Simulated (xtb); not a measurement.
# GFN1-xTB run of CH7HfNO3 (SMILES C[O][Hf]([NH2])([OH])[OH])

We compute a structure relaxation of CH7HfNO3. 

The calculation is run with xtb 6.7.1 later snapshot.

4 further runs of the same task are left out: 4 set aside as unsound or not needed.

## Step 1: The system as given

CH7HfNO3: 13 atoms, total charge 0, spin state singlet. SMILES: `C[O][Hf]([NH2])([OH])[OH]`. The coordinates come from a PBE0-D4/def2-TZVP relaxation. This is one conformer, not always the lowest. The run starts from this shape.

Bond lengths: C1–O2 1.385 Å, O2–Hf3 1.927 Å, Hf3–N4 2.045 Å, Hf3–O5 1.936 Å, Hf3–O6 1.938 Å, C1–H7 1.097 Å, C1–H8 1.097 Å, C1–H9 1.097 Å, N4–H10 1.010 Å, N4–H11 1.010 Å, O5–H12 0.951 Å, O6–H13 0.951 Å. Some angles: C1–O2–Hf3 165.4°, O2–Hf3–N4 110.4°, O2–Hf3–O5 108.8°, O2–Hf3–O6 108.6°, N4–Hf3–O5 106.8°, N4–Hf3–O6 107.0°, O5–Hf3–O6 115.2°, O2–C1–H7 110.7°, O2–C1–H8 110.8°, O2–C1–H9 111.2°.

## Step 2: A geometry optimisation at GFN1-xTB

Contents of .CHRG:

```
0
```

Contents of .UHF:

```
0
```

Contents of input.xyz:

```xyz
13

C     -0.12620    -2.06310    -1.25710
O     -0.09090    -0.74600    -0.83120
Hf     0.02920     0.87770     0.19910
N      0.17380     0.44670     2.19310
O      1.65490     1.80840    -0.29140
O     -1.60630     1.88800    -0.04610
H     -1.04680    -2.26440    -1.81790
H      0.72410    -2.28200    -1.91390
H     -0.08720    -2.75550    -0.40750
H      1.03430     0.32790     2.70760
H     -0.60180     0.35030     2.83230
H      2.31240     2.20820    -0.84970
H     -2.36960     2.20380    -0.51730
```

On the command line:

```sh
$ xtb -o vtight --gfn1 --parallel 1 -- input.xyz | tee run.log
```

Standard output:

```text
* xtb version 6.7.1
[...]
[WARNING] Please study the warnings concerning your input carefully
-1- prog_main_parseArguments: The use of '--gfn1' is discouraged, please use '--gfn 1' next time
########################################################################
[...]
          :  # basis functions                  44          :
[...]
          :  # electrons                        38          :
[...]
          :  Hamiltonian                  GFN1-xTB          :
[...]
          :  net charge                          0          :
          :  unpaired electrons                  0          :
[...]
   *** convergence criteria satisfied after 20 iterations ***
[...]
   *** GEOMETRY OPTIMIZATION CONVERGED AFTER 21 ITERATIONS ***
[...]
   *** convergence criteria satisfied after 3 iterations ***
[...]
         ::                     SUMMARY                     ::
         :::::::::::::::::::::::::::::::::::::::::::::::::::::
         :: total energy             -24.474799105799 Eh    ::
         :: gradient norm              0.000049357628 Eh/a0 ::
         :: HOMO-LUMO gap              3.084801870411 eV    ::
         ::.................................................::
         :: SCC energy               -24.646444144472 Eh    ::
         :: -> electrostatic           0.278477068521 Eh    ::
         :: repulsion energy           0.175231042105 Eh    ::
         :: dispersion energy         -0.003586003431 Eh    ::
         :: halogen bond corr.         0.000000000000 Eh    ::
         :: add. restraining           0.000000000000 Eh    ::
         :: total charge              -0.000000000000 e     ::
         :::::::::::::::::::::::::::::::::::::::::::::::::::::
[...]
        19        2.0000           -0.3693404             -10.0503 (HOMO)
        20                         -0.2559760              -6.9655 (LUMO)
[...]
     #   Z sym  total        # sym  WBO       # sym  WBO       # sym  WBO
 ---------------------------------------------------------------------------
     1   6      3.934 --     7      0.972     8      0.972     9      0.969
                             2      0.965
     2   8      2.043 --     1      0.965     3      0.964
     3  72      4.403 --     4      1.121     6      1.029     5      1.029
                             2      0.964
     4   7      2.982 --     3      1.121    11      0.896    10      0.896
     5   8      1.930 --     3      1.029    12      0.829
     6   8      1.930 --     3      1.029    13      0.829
     7   1      1.009 --     1      0.972
     8   1      1.009 --     1      0.972
     9   1      1.008 --     1      0.969
    10   1      0.952 --     4      0.896
    11   1      0.952 --     4      0.896
[...]
          | TOTAL ENERGY              -24.474799105799 Eh   |
          | GRADIENT NORM               0.000049357628 Eh/α |
          | HOMO-LUMO GAP               3.084801870411 eV   |
           -------------------------------------------------
[...]
```

Standard error:

```text
normal termination of xtb
```

It also wrote xtbopt.xyz:

```text
13
 energy: -24.474799105799 gnorm: 0.000049357628 xtb: 6.7.1
C           -0.12081382582829       -2.09010329511512       -1.26707603469158
O           -0.06833643575603       -0.78622264973317       -0.77687663819812
Hf           0.02249951933411        0.85249781671106        0.16247790829208
N            0.16630984593887        0.48182358508437        2.12826755133734
O            1.59042318449133        1.77748765338610       -0.30803899059592
O           -1.57538942658810        1.81645651040651       -0.06701688202093
H           -1.04957716026949       -2.26050975010798       -1.83691873584710
H            0.72903025015804       -2.29350703344028       -1.93997226234439
H           -0.08709141921809       -2.82897250743329       -0.44781334126836
H            1.02278983016713        0.40474429027133        2.66682567577273
H           -0.60042362539175        0.43858894272423        2.79138533135658
H            2.32882590893720        2.21673860002795       -0.72885060092526
H           -2.35834664597496        2.27097783721826       -0.37639298086711
```

It took 0.21 s on 1 thread of Arm Neoverse V1, shared host.

Steps, from the record of the run:

```csv
step,energy from the first frame kept (eV)
0,0.0000
1,-0.0786
2,-0.0888
3,-0.0893
4,-0.0903
5,-0.0915
6,-0.0924
7,-0.0933
8,-0.0938
9,-0.0939
10,-0.0940
11,-0.0940
12,-0.0940
13,-0.0941
14,-0.0941
15,-0.0941
16,-0.0941
17,-0.0941
18,-0.0941
19,-0.0941
20,-0.0941
```

After the run. Bond lengths: C1–O2 1.394 Å, O2–Hf3 1.891 Å, Hf3–N4 2.006 Å, Hf3–O5 1.880 Å, Hf3–O6 1.880 Å, C1–H7 1.103 Å, C1–H8 1.103 Å, C1–H9 1.104 Å, N4–H10 1.015 Å, N4–H11 1.015 Å, O5–H12 0.957 Å, O6–H13 0.957 Å. Some angles: C1–O2–Hf3 170.8°, O2–Hf3–N4 109.3°, O2–Hf3–O5 110.0°, O2–Hf3–O6 110.0°, N4–Hf3–O5 106.0°, N4–Hf3–O6 106.0°, O5–Hf3–O6 115.2°, O2–C1–H7 111.0°, O2–C1–H8 111.0°, O2–C1–H9 111.3°.

## Step 3: Summary of results

At GFN1-xTB:

```
               quantity         value
total energy at the end  -24.47480 Eh
          dipole moment        0.36 D
            HOMO energy     -10.05 eV
            LUMO energy      -6.97 eV
          HOMO–LUMO gap       3.08 eV
      dispersion energy  -9.42 kJ/mol
```

In words: At the final geometry: Bond lengths: C1–O2 1.394 Å, O2–Hf3 1.891 Å, Hf3–N4 2.006 Å, Hf3–O5 1.880 Å, Hf3–O6 1.880 Å, C1–H7 1.103 Å, C1–H8 1.103 Å, C1–H9 1.104 Å, N4–H10 1.015 Å, N4–H11 1.015 Å, O5–H12 0.957 Å, O6–H13 0.957 Å. Some angles: C1–O2–Hf3 170.8°, O2–Hf3–N4 109.3°, O2–Hf3–O5 110.0°, O2–Hf3–O6 110.0°, N4–Hf3–O5 106.0°, N4–Hf3–O6 106.0°, O5–Hf3–O6 115.2°, O2–C1–H7 111.0°, O2–C1–H8 111.0°, O2–C1–H9 111.3°. The optimisation took 21 steps and changed the energy by -0.094 eV. Mulliken charges run from -0.72 on O5 to +1.34 on Hf3.
